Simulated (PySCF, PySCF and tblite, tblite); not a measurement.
# tetrahydrofuran-3-carboxylic acid (C5H8O3): a scan of pseudorotation, part 2 of 4

PySCF and tblite. Atoms count from 0. The steps go on from the part before.

## (7) Shieldings, coordinate held at 215.9: BP86/pcSseg-1

What the job is given:

```
{"job": {"kind": "nmr", "xc": "BP86", "basis": "pcSseg-1", "every": 2, "pop": false}, "charge": 0, "multiplicity": 1}
O      1.715634    -1.564966     0.480508
C      1.585090    -0.377766     0.371457
O      2.614581     0.441332     0.118784
C      0.291686     0.398994     0.509009
C     -0.898599    -0.519919     0.809123
C     -1.688069    -0.548172    -0.516032
O     -0.866640     0.051150    -1.497657
C     -0.105465     1.029700    -0.843746
H      3.434321    -0.068860     0.020199
H      0.451368     1.170457     1.263615
H     -0.537184    -1.513788     1.070217
H     -1.507344    -0.138263     1.625613
H     -1.920901    -1.556760    -0.856841
H     -2.623969     0.021499    -0.417954
H      0.745199     1.285393    -1.475121
H     -0.707492     1.933147    -0.662021
```

The program printed:

```text
coarse grid: 13648 points
cycle   1  E = -420.6297454897  dE =  1.224e+00  |g| = 1.166e+00  |ddm| = 3.634e+00
cycle   2  E = -419.6116260409  dE =  1.018e+00  |g| = 2.531e+00  |ddm| = 3.245e+00
cycle   3  E = -420.8060854808  dE = -1.194e+00  |g| = 6.044e-01  |ddm| = 2.684e+00
cycle   4  E = -420.8738887010  dE = -6.780e-02  |g| = 1.717e-01  |ddm| = 4.943e-01
cycle   5  E = -420.8779544537  dE = -4.066e-03  |g| = 6.944e-02  |ddm| = 1.387e-01
cycle   6  E = -420.8789423295  dE = -9.879e-04  |g| = 2.090e-02  |ddm| = 6.937e-02
cycle   7  E = -420.8790241604  dE = -8.183e-05  |g| = 5.744e-03  |ddm| = 1.768e-02
cycle   8  E = -420.8790303925  dE = -6.232e-06  |g| = 1.919e-03  |ddm| = 5.456e-03
final grid: 132640 points
cycle   9  E = -420.9910253154  dE = -5.696e-05  |g| = 1.322e-02  |ddm| = 3.548e-02
cycle  10  E = -420.9908885474  dE =  1.368e-04  |g| = 3.008e-02  |ddm| = 2.889e-02
cycle  11  E = -420.9910522201  dE = -1.637e-04  |g| = 4.789e-03  |ddm| = 2.209e-02
cycle  12  E = -420.9910565925  dE = -4.372e-06  |g| = 7.084e-04  |ddm| = 3.357e-03
cycle  13  E = -420.9910566533  dE = -6.083e-08  |g| = 3.136e-04  |ddm| = 8.383e-04
cycle  14  E = -420.9910566815  dE = -2.817e-08  |g| = 4.552e-05  |ddm| = 3.303e-04
cycle  15  E = -420.9910566818  dE = -3.373e-10  |g| = 2.049e-05  |ddm| = 5.169e-05
converged SCF energy = -420.9910566818

GIAO shielding tensors (ppm)
atom      isotropic    diamagn.    paramagn.     s11        s22        s33       span
  0 O     -101.338     403.258    -504.596   -355.880   -219.503    271.368    627.248
  1 C        5.885     250.791    -244.906    -91.129     42.515     66.269    157.398
  2 O      121.801     390.840    -269.039    -23.147    143.864    244.686    267.833
  3 C      133.766     252.328    -118.562    111.274    138.238    151.787     40.513
  4 C      152.277     250.393     -98.116    122.458    162.546    171.827     49.368
  5 C      107.519     245.358    -137.838     60.208     97.248    165.103    104.895
  6 O      253.358     396.888    -143.529    185.601    231.202    343.272    157.670
  7 C      101.455     246.020    -144.565     58.975     95.397    149.993     91.017
  8 H       25.720      29.893      -4.173     19.892     23.235     34.033     14.141
  9 H       28.699      31.674      -2.975     24.545     27.778     33.772      9.227
 10 H       28.823      31.317      -2.494     24.573     27.268     34.629     10.056
 11 H       29.929      30.737      -0.808     25.394     27.532     36.860     11.467
 12 H       27.233      28.923      -1.689     23.018     25.930     32.752      9.734
 13 H       27.812      28.784      -0.972     22.271     27.122     34.042     11.771
 14 H       27.040      29.830      -2.790     22.798     26.880     31.442      8.644
 15 H       27.744      30.012      -2.268     22.446     26.978     33.807     11.361
```

It took 24 s on 1 thread of Intel Xeon 6975P-C, shared host; peak memory 0.65 GiB.

In short: HOMO -5.92 eV, LUMO -1.09 eV; dipole 2.03 D.

## (8) Shieldings, coordinate held at 288: BP86/pcSseg-1

What the job is given:

```
{"job": {"kind": "nmr", "xc": "BP86", "basis": "pcSseg-1", "every": 2, "pop": false}, "charge": 0, "multiplicity": 1}
O      1.494966    -1.656746     0.372377
C      1.477381    -0.460010     0.289318
O      2.559477     0.257318    -0.039058
C      0.283539     0.436174     0.550427
C     -0.974294    -0.372802     0.863187
C     -1.510526    -0.677141    -0.536473
O     -1.092143     0.383339    -1.384858
C     -0.138056     1.187747    -0.724374
H      3.313758    -0.328810    -0.210631
H      0.563722     1.133473     1.341837
H     -0.750345    -1.282104     1.415657
H     -1.680051     0.235629     1.428201
H     -1.090623    -1.618454    -0.912987
H     -2.601455    -0.738044    -0.570912
H      0.699784     1.375853    -1.401566
H     -0.597199     2.150037    -0.458918
```

The program printed:

```text
coarse grid: 13648 points
cycle   1  E = -420.6261064454  dE =  1.221e+00  |g| = 1.171e+00  |ddm| = 3.601e+00
cycle   2  E = -419.6310138319  dE =  9.951e-01  |g| = 2.515e+00  |ddm| = 3.204e+00
cycle   3  E = -420.8042390022  dE = -1.173e+00  |g| = 6.041e-01  |ddm| = 2.624e+00
cycle   4  E = -420.8720341754  dE = -6.780e-02  |g| = 1.701e-01  |ddm| = 4.946e-01
cycle   5  E = -420.8760394921  dE = -4.005e-03  |g| = 6.784e-02  |ddm| = 1.361e-01
cycle   6  E = -420.8770023173  dE = -9.628e-04  |g| = 1.965e-02  |ddm| = 6.885e-02
cycle   7  E = -420.8770775057  dE = -7.519e-05  |g| = 5.188e-03  |ddm| = 1.761e-02
cycle   8  E = -420.8770817076  dE = -4.202e-06  |g| = 1.841e-03  |ddm| = 4.950e-03
final grid: 132640 points
cycle   9  E = -420.9898997234  dE = -5.112e-05  |g| = 1.360e-02  |ddm| = 3.195e-02
cycle  10  E = -420.9897522327  dE =  1.475e-04  |g| = 3.118e-02  |ddm| = 3.019e-02
cycle  11  E = -420.9899278053  dE = -1.756e-04  |g| = 5.105e-03  |ddm| = 2.314e-02
cycle  12  E = -420.9899328536  dE = -5.048e-06  |g| = 7.122e-04  |ddm| = 3.523e-03
cycle  13  E = -420.9899329315  dE = -7.791e-08  |g| = 3.095e-04  |ddm| = 8.438e-04
cycle  14  E = -420.9899329535  dE = -2.200e-08  |g| = 4.100e-05  |ddm| = 3.185e-04
cycle  15  E = -420.9899329537  dE = -2.849e-10  |g| = 1.608e-05  |ddm| = 4.108e-05
converged SCF energy = -420.9899329537

GIAO shielding tensors (ppm)
atom      isotropic    diamagn.    paramagn.     s11        s22        s33       span
  0 O      -93.948     403.566    -497.514   -337.961   -217.130    273.247    611.208
  1 C        5.524     250.943    -245.419    -92.071     41.318     67.325    159.396
  2 O      118.144     391.086    -272.942    -27.874    140.421    241.886    269.761
  3 C      133.291     252.923    -119.632    114.219    135.136    150.518     36.299
  4 C      149.701     250.020    -100.319    126.885    156.860    165.356     38.471
  5 C      107.058     245.584    -138.526     61.133     96.017    164.025    102.891
  6 O      279.542     396.636    -117.094    177.375    261.982    399.268    221.893
  7 C      101.570     244.797    -143.227     59.467     94.482    150.762     91.295
  8 H       25.710      30.059      -4.349     19.820     23.439     33.872     14.052
  9 H       28.624      31.380      -2.756     24.522     27.727     33.623      9.102
 10 H       29.132      30.959      -1.827     25.192     27.504     34.700      9.509
 11 H       29.771      30.671      -0.900     25.026     27.392     36.895     11.868
 12 H       27.365      30.274      -2.909     23.249     25.908     32.939      9.689
 13 H       27.341      28.354      -1.013     22.928     26.304     32.791      9.864
 14 H       26.918      29.643      -2.724     22.844     26.598     31.313      8.469
 15 H       27.187      29.789      -2.602     22.110     26.187     33.263     11.153
```

Wall time 24 s (1 thread of Intel Xeon 6975P-C, shared host); peak memory 0.65 GiB.

This run: HOMO -5.63 eV, LUMO -1.18 eV; dipole 1.94 D.

## (9) Shieldings, coordinate held at 35.9: BP86/pcSseg-1

What the job is given:

```
{"job": {"kind": "nmr", "xc": "BP86", "basis": "pcSseg-1", "every": 2, "pop": false}, "charge": 0, "multiplicity": 1}
O      1.915994    -1.414974     0.323952
C      1.663813    -0.244950     0.416200
O      2.613107     0.695205     0.490522
C      0.286399     0.367200     0.424442
C     -0.833613    -0.632684     0.741527
C     -1.878627    -0.383079    -0.365888
O     -1.499660     0.811284    -1.020612
C     -0.099590     0.849685    -0.995171
H      3.495700     0.292446     0.451047
H      0.283429     1.218630     1.106691
H     -0.449373    -1.650981     0.696940
H     -1.250736    -0.457242     1.730888
H     -1.883439    -1.215445    -1.083469
H     -2.889463    -0.238947     0.016107
H      0.321847     0.163918    -1.746935
H      0.222483     1.868267    -1.207492
```

The program printed:

```text
coarse grid: 13648 points
cycle   1  E = -420.6313647391  dE =  1.220e+00  |g| = 1.165e+00  |ddm| = 3.636e+00
cycle   2  E = -419.6596325009  dE =  9.717e-01  |g| = 2.498e+00  |ddm| = 3.287e+00
cycle   3  E = -420.8077850368  dE = -1.148e+00  |g| = 5.988e-01  |ddm| = 2.664e+00
cycle   4  E = -420.8742857884  dE = -6.650e-02  |g| = 1.714e-01  |ddm| = 4.875e-01
cycle   5  E = -420.8783077955  dE = -4.022e-03  |g| = 7.011e-02  |ddm| = 1.441e-01
cycle   6  E = -420.8793425534  dE = -1.035e-03  |g| = 1.966e-02  |ddm| = 7.496e-02
cycle   7  E = -420.8794138721  dE = -7.132e-05  |g| = 6.139e-03  |ddm| = 1.863e-02
cycle   8  E = -420.8794207939  dE = -6.922e-06  |g| = 1.748e-03  |ddm| = 5.479e-03
final grid: 132640 points
cycle   9  E = -420.9913355659  dE = -5.355e-05  |g| = 1.309e-02  |ddm| = 3.478e-02
cycle  10  E = -420.9911959785  dE =  1.396e-04  |g| = 3.012e-02  |ddm| = 2.991e-02
cycle  11  E = -420.9913623129  dE = -1.663e-04  |g| = 4.827e-03  |ddm| = 2.274e-02
cycle  12  E = -420.9913667674  dE = -4.455e-06  |g| = 7.156e-04  |ddm| = 3.366e-03
cycle  13  E = -420.9913668415  dE = -7.402e-08  |g| = 3.346e-04  |ddm| = 8.765e-04
cycle  14  E = -420.9913668668  dE = -2.532e-08  |g| = 4.294e-05  |ddm| = 3.540e-04
cycle  15  E = -420.9913668671  dE = -2.883e-10  |g| = 2.044e-05  |ddm| = 5.050e-05
converged SCF energy = -420.9913668671

GIAO shielding tensors (ppm)
atom      isotropic    diamagn.    paramagn.     s11        s22        s33       span
  0 O      -81.748     403.391    -485.139   -301.345   -210.168    266.269    567.614
  1 C        7.689     250.945    -243.255    -91.248     47.380     66.935    158.183
  2 O      113.147     390.297    -277.149    -32.103    134.974    236.572    268.675
  3 C      133.214     252.123    -118.909    101.532    139.630    158.480     56.947
  4 C      149.134     250.203    -101.069    114.821    160.897    171.683     56.862
  5 C      106.872     246.361    -139.489     60.128     96.221    164.266    104.138
  6 O      247.464     396.125    -148.662    163.775    233.175    345.440    181.665
  7 C      102.180     246.390    -144.210     58.585     95.220    152.735     94.150
  8 H       25.687      29.589      -3.902     19.725     23.378     33.959     14.233
  9 H       28.552      32.070      -3.518     24.452     27.452     33.753      9.302
 10 H       29.112      31.447      -2.335     25.011     27.822     34.502      9.491
 11 H       29.628      30.642      -1.014     25.085     27.682     36.118     11.033
 12 H       27.640      29.462      -1.823     22.406     27.125     33.389     10.983
 13 H       27.314      28.491      -1.177     22.954     26.116     32.871      9.917
 14 H       28.179      30.685      -2.506     23.065     28.769     32.702      9.636
 15 H       27.105      29.526      -2.421     22.732     26.952     31.632      8.900
```

It took 24 s on 1 thread of Intel Xeon 6975P-C, shared host; peak memory 0.62 GiB.

This run: HOMO -6.04 eV, LUMO -1.10 eV; dipole 1.24 D.

## (10) Shieldings, coordinate held at 108: BP86/pcSseg-1

What the job is given:

```
{"job": {"kind": "nmr", "xc": "BP86", "basis": "pcSseg-1", "every": 2, "pop": false}, "charge": 0, "multiplicity": 1}
O      2.090337    -1.250694     0.112413
C      1.697331    -0.160577     0.425684
O      2.507004     0.792943     0.898313
C      0.274171     0.324127     0.313741
C     -0.763578    -0.767351     0.581350
C     -1.963023    -0.264750    -0.220053
O     -1.444757     0.463813    -1.321721
C     -0.062426     0.693418    -1.144536
H      3.424321     0.476492     0.935701
H      0.133353     1.187924     0.966610
H     -0.393519    -1.711492     0.179474
H     -0.990807    -0.890515     1.637580
H     -2.589305    -1.075108    -0.601987
H     -2.586611     0.406220     0.387293
H      0.503386     0.051545    -1.834633
H      0.156362     1.739748    -1.373680
```

The program printed:

```text
coarse grid: 13648 points
cycle   1  E = -420.6278813483  dE =  1.223e+00  |g| = 1.171e+00  |ddm| = 3.608e+00
cycle   2  E = -419.6256562963  dE =  1.002e+00  |g| = 2.529e+00  |ddm| = 3.240e+00
cycle   3  E = -420.8033933018  dE = -1.178e+00  |g| = 6.123e-01  |ddm| = 2.640e+00
cycle   4  E = -420.8730358612  dE = -6.964e-02  |g| = 1.739e-01  |ddm| = 4.959e-01
cycle   5  E = -420.8771978760  dE = -4.162e-03  |g| = 7.034e-02  |ddm| = 1.419e-01
cycle   6  E = -420.8782490554  dE = -1.051e-03  |g| = 1.929e-02  |ddm| = 7.331e-02
cycle   7  E = -420.8783198694  dE = -7.081e-05  |g| = 5.805e-03  |ddm| = 1.824e-02
cycle   8  E = -420.8783261053  dE = -6.236e-06  |g| = 1.765e-03  |ddm| = 5.234e-03
final grid: 132640 points
cycle   9  E = -420.9902171517  dE = -4.960e-05  |g| = 1.384e-02  |ddm| = 3.318e-02
cycle  10  E = -420.9900678374  dE =  1.493e-04  |g| = 3.154e-02  |ddm| = 3.044e-02
cycle  11  E = -420.9902463358  dE = -1.785e-04  |g| = 4.909e-03  |ddm| = 2.329e-02
cycle  12  E = -420.9902510465  dE = -4.711e-06  |g| = 7.321e-04  |ddm| = 3.413e-03
cycle  13  E = -420.9902511435  dE = -9.696e-08  |g| = 2.847e-04  |ddm| = 8.328e-04
cycle  14  E = -420.9902511624  dE = -1.896e-08  |g| = 4.627e-05  |ddm| = 3.097e-04
cycle  15  E = -420.9902511628  dE = -4.155e-10  |g| = 1.480e-05  |ddm| = 5.138e-05
converged SCF energy = -420.9902511628

GIAO shielding tensors (ppm)
atom      isotropic    diamagn.    paramagn.     s11        s22        s33       span
  0 O      -77.580     403.426    -481.007   -291.937   -217.989    277.184    569.121
  1 C        6.893     250.260    -243.367    -91.990     46.170     66.500    158.490
  2 O      107.421     389.868    -282.447    -38.511    126.412    234.362    272.873
  3 C      133.728     251.799    -118.071    108.517    134.316    158.351     49.834
  4 C      144.638     249.447    -104.809    114.928    153.359    165.628     50.700
  5 C      105.246     245.527    -140.281     59.374     95.708    160.656    101.282
  6 O      275.376     396.766    -121.390    165.927    264.841    395.359    229.432
  7 C      100.812     245.258    -144.446     58.234     94.363    149.839     91.604
  8 H       25.640      29.345      -3.706     19.630     23.437     33.853     14.222
  9 H       28.514      32.625      -4.110     25.130     26.862     33.551      8.422
 10 H       29.072      31.452      -2.380     24.739     28.274     34.203      9.464
 11 H       29.709      30.527      -0.818     26.209     27.318     35.600      9.391
 12 H       27.137      28.128      -0.991     23.146     25.830     32.434      9.287
 13 H       27.402      29.306      -1.904     22.545     25.992     33.669     11.125
 14 H       27.606      30.545      -2.939     22.940     27.433     32.445      9.504
 15 H       27.056      29.405      -2.349     22.752     26.998     31.419      8.667
```

Wall time 24 s (1 thread of Intel Xeon 6975P-C, shared host); peak memory 0.62 GiB.

This run: HOMO -5.74 eV, LUMO -1.16 eV; dipole 1.97 D.

## (11) Shieldings, coordinate held at 180.1: BP86/pcSseg-1

What the job is given:

```
{"job": {"kind": "nmr", "xc": "BP86", "basis": "pcSseg-1", "every": 2, "pop": false}, "charge": 0, "multiplicity": 1}
O      1.885160    -1.464474     0.312576
C      1.646149    -0.293122     0.410227
O      2.608610     0.634433     0.507195
C      0.275351     0.343874     0.422698
C     -0.836451    -0.668742     0.723337
C     -1.853209    -0.408652    -0.393499
O     -1.086436     0.011537    -1.499443
C     -0.084577     0.857967    -1.002476
H      3.484913     0.218035     0.471564
H      0.300697     1.177609     1.124953
H     -0.429070    -1.676523     0.635552
H     -1.266571    -0.537469     1.713195
H     -2.410541    -1.294674    -0.694763
H     -2.558788     0.382077    -0.095994
H      0.756269     0.825683    -1.697618
H     -0.450574     1.892945    -0.936276
```

The program printed:

```text
coarse grid: 13648 points
cycle   1  E = -420.6278245519  dE =  1.224e+00  |g| = 1.168e+00  |ddm| = 3.628e+00
cycle   2  E = -419.5944732590  dE =  1.033e+00  |g| = 2.549e+00  |ddm| = 3.278e+00
cycle   3  E = -420.8039996257  dE = -1.210e+00  |g| = 6.090e-01  |ddm| = 2.719e+00
cycle   4  E = -420.8729255686  dE = -6.893e-02  |g| = 1.729e-01  |ddm| = 4.952e-01
cycle   5  E = -420.8770224194  dE = -4.097e-03  |g| = 6.987e-02  |ddm| = 1.378e-01
cycle   6  E = -420.8780323697  dE = -1.010e-03  |g| = 2.075e-02  |ddm| = 7.088e-02
cycle   7  E = -420.8781134302  dE = -8.106e-05  |g| = 5.891e-03  |ddm| = 1.831e-02
cycle   8  E = -420.8781197175  dE = -6.287e-06  |g| = 1.900e-03  |ddm| = 5.533e-03
final grid: 132640 points
cycle   9  E = -420.9910112607  dE = -5.632e-05  |g| = 1.267e-02  |ddm| = 3.607e-02
cycle  10  E = -420.9908808599  dE =  1.304e-04  |g| = 2.912e-02  |ddm| = 2.785e-02
cycle  11  E = -420.9910360376  dE = -1.552e-04  |g| = 4.811e-03  |ddm| = 2.151e-02
cycle  12  E = -420.9910405065  dE = -4.469e-06  |g| = 7.196e-04  |ddm| = 3.451e-03
cycle  13  E = -420.9910405670  dE = -6.052e-08  |g| = 3.059e-04  |ddm| = 8.224e-04
cycle  14  E = -420.9910405605  dE =  6.491e-09  |g| = 5.333e-05  |ddm| = 3.107e-04
cycle  15  E = -420.9910405610  dE = -5.170e-10  |g| = 1.914e-05  |ddm| = 6.348e-05
converged SCF energy = -420.9910405610

GIAO shielding tensors (ppm)
atom      isotropic    diamagn.    paramagn.     s11        s22        s33       span
  0 O      -83.896     403.303    -487.199   -312.222   -213.525    274.058    586.279
  1 C        5.396     251.041    -245.645    -92.771     42.439     66.520    159.291
  2 O      116.276     390.505    -274.230    -23.339    132.655    239.511    262.849
  3 C      135.899     252.456    -116.557    109.112    140.051    158.533     49.420
  4 C      148.084     248.824    -100.740    119.107    158.745    166.400     47.293
  5 C      105.462     247.111    -141.650     58.271     97.362    160.752    102.481
  6 O      250.226     396.556    -146.331    180.094    229.650    340.932    160.837
  7 C      102.088     244.965    -142.878     56.301     94.067    155.896     99.595
  8 H       25.744      29.711      -3.967     19.868     23.278     34.086     14.219
  9 H       28.664      32.279      -3.615     25.026     27.306     33.659      8.633
 10 H       29.002      31.160      -2.159     24.279     28.014     34.712     10.433
 11 H       29.797      30.340      -0.543     25.692     27.400     36.298     10.605
 12 H       27.228      28.571      -1.343     23.149     25.709     32.827      9.678
 13 H       27.940      29.451      -1.510     22.657     26.916     34.248     11.592
 14 H       27.392      29.735      -2.343     22.896     27.553     31.728      8.832
 15 H       27.448      29.737      -2.288     21.818     27.385     33.142     11.324
```

Run time: 24 s. Hardware: 1 thread of Intel Xeon 6975P-C, shared host; peak memory 0.62 GiB.

This run: HOMO -5.96 eV, LUMO -1.05 eV; dipole 2.19 D.

## (12) Shieldings, coordinate held at 252: BP86/pcSseg-1

What the job is given:

```
{"job": {"kind": "nmr", "xc": "BP86", "basis": "pcSseg-1", "every": 2, "pop": false}, "charge": 0, "multiplicity": 1}
O      1.548766    -1.634446     0.391022
C      1.511152    -0.438625     0.304993
O      2.584338     0.296525    -0.012559
C      0.296344     0.434634     0.547689
C     -0.947023    -0.402318     0.850204
C     -1.551906    -0.649594    -0.542245
O     -0.895599     0.214033    -1.461225
C     -0.128488     1.149268    -0.746089
H      3.347346    -0.279035    -0.181665
H      0.546346     1.150338     1.332158
H     -0.684136    -1.336658     1.341268
H     -1.636012     0.157430     1.481324
H     -1.383124    -1.674831    -0.882377
H     -2.629649    -0.447761    -0.555112
H      0.709755     1.456096    -1.373159
H     -0.732149     2.034690    -0.494589
```

The program printed:

```text
coarse grid: 13648 points
cycle   1  E = -420.6272517267  dE =  1.221e+00  |g| = 1.168e+00  |ddm| = 3.607e+00
cycle   2  E = -419.6219953906  dE =  1.005e+00  |g| = 2.521e+00  |ddm| = 3.238e+00
cycle   3  E = -420.8046968365  dE = -1.183e+00  |g| = 6.037e-01  |ddm| = 2.667e+00
cycle   4  E = -420.8723287425  dE = -6.763e-02  |g| = 1.714e-01  |ddm| = 4.944e-01
cycle   5  E = -420.8763908853  dE = -4.062e-03  |g| = 6.877e-02  |ddm| = 1.383e-01
cycle   6  E = -420.8773698576  dE = -9.790e-04  |g| = 2.038e-02  |ddm| = 6.934e-02
cycle   7  E = -420.8774475733  dE = -7.772e-05  |g| = 5.482e-03  |ddm| = 1.761e-02
cycle   8  E = -420.8774529758  dE = -5.402e-06  |g| = 1.901e-03  |ddm| = 5.240e-03
final grid: 132640 points
cycle   9  E = -420.9904731329  dE = -5.145e-05  |g| = 1.378e-02  |ddm| = 3.526e-02
cycle  10  E = -420.9903214463  dE =  1.517e-04  |g| = 3.162e-02  |ddm| = 3.066e-02
cycle  11  E = -420.9905021930  dE = -1.807e-04  |g| = 5.086e-03  |ddm| = 2.342e-02
cycle  12  E = -420.9905070791  dE = -4.886e-06  |g| = 7.030e-04  |ddm| = 3.520e-03
cycle  13  E = -420.9905071815  dE = -1.023e-07  |g| = 3.091e-04  |ddm| = 8.269e-04
cycle  14  E = -420.9905072033  dE = -2.178e-08  |g| = 4.189e-05  |ddm| = 3.223e-04
cycle  15  E = -420.9905072035  dE = -2.765e-10  |g| = 1.881e-05  |ddm| = 4.318e-05
converged SCF energy = -420.9905072035

GIAO shielding tensors (ppm)
atom      isotropic    diamagn.    paramagn.     s11        s22        s33       span
  0 O      -99.792     403.601    -503.394   -353.296   -216.607    270.527    623.823
  1 C        6.103     250.808    -244.705    -90.851     41.799     67.360    158.211
  2 O      120.526     391.017    -270.491    -26.404    143.380    244.602    271.006
  3 C      132.651     252.700    -120.049    115.128    135.256    147.569     32.441
  4 C      151.149     250.456     -99.307    124.883    158.712    169.851     44.968
  5 C      108.332     244.658    -136.325     61.125     96.927    166.946    105.821
  6 O      270.370     397.064    -126.694    182.548    251.998    376.564    194.016
  7 C      101.406     245.493    -144.087     60.569     97.060    146.590     86.021
  8 H       25.717      30.021      -4.304     19.809     23.405     33.937     14.128
  9 H       28.678      31.461      -2.783     24.493     27.824     33.717      9.224
 10 H       28.973      31.125      -2.152     25.272     27.098     34.549      9.277
 11 H       29.794      30.923      -1.129     24.960     27.584     36.838     11.878
 12 H       27.262      29.637      -2.375     23.085     25.830     32.870      9.785
 13 H       27.458      28.394      -0.937     22.632     26.577     33.165     10.533
 14 H       26.946      29.682      -2.736     23.071     26.468     31.299      8.229
 15 H       27.520      30.021      -2.500     22.467     26.381     33.713     11.246
```

It took 24 s on 1 thread of Intel Xeon 6975P-C, shared host; peak memory 0.65 GiB.

This run: HOMO -5.74 eV, LUMO -1.13 eV; dipole 1.99 D.

(Part 2 of 4 ends here.)
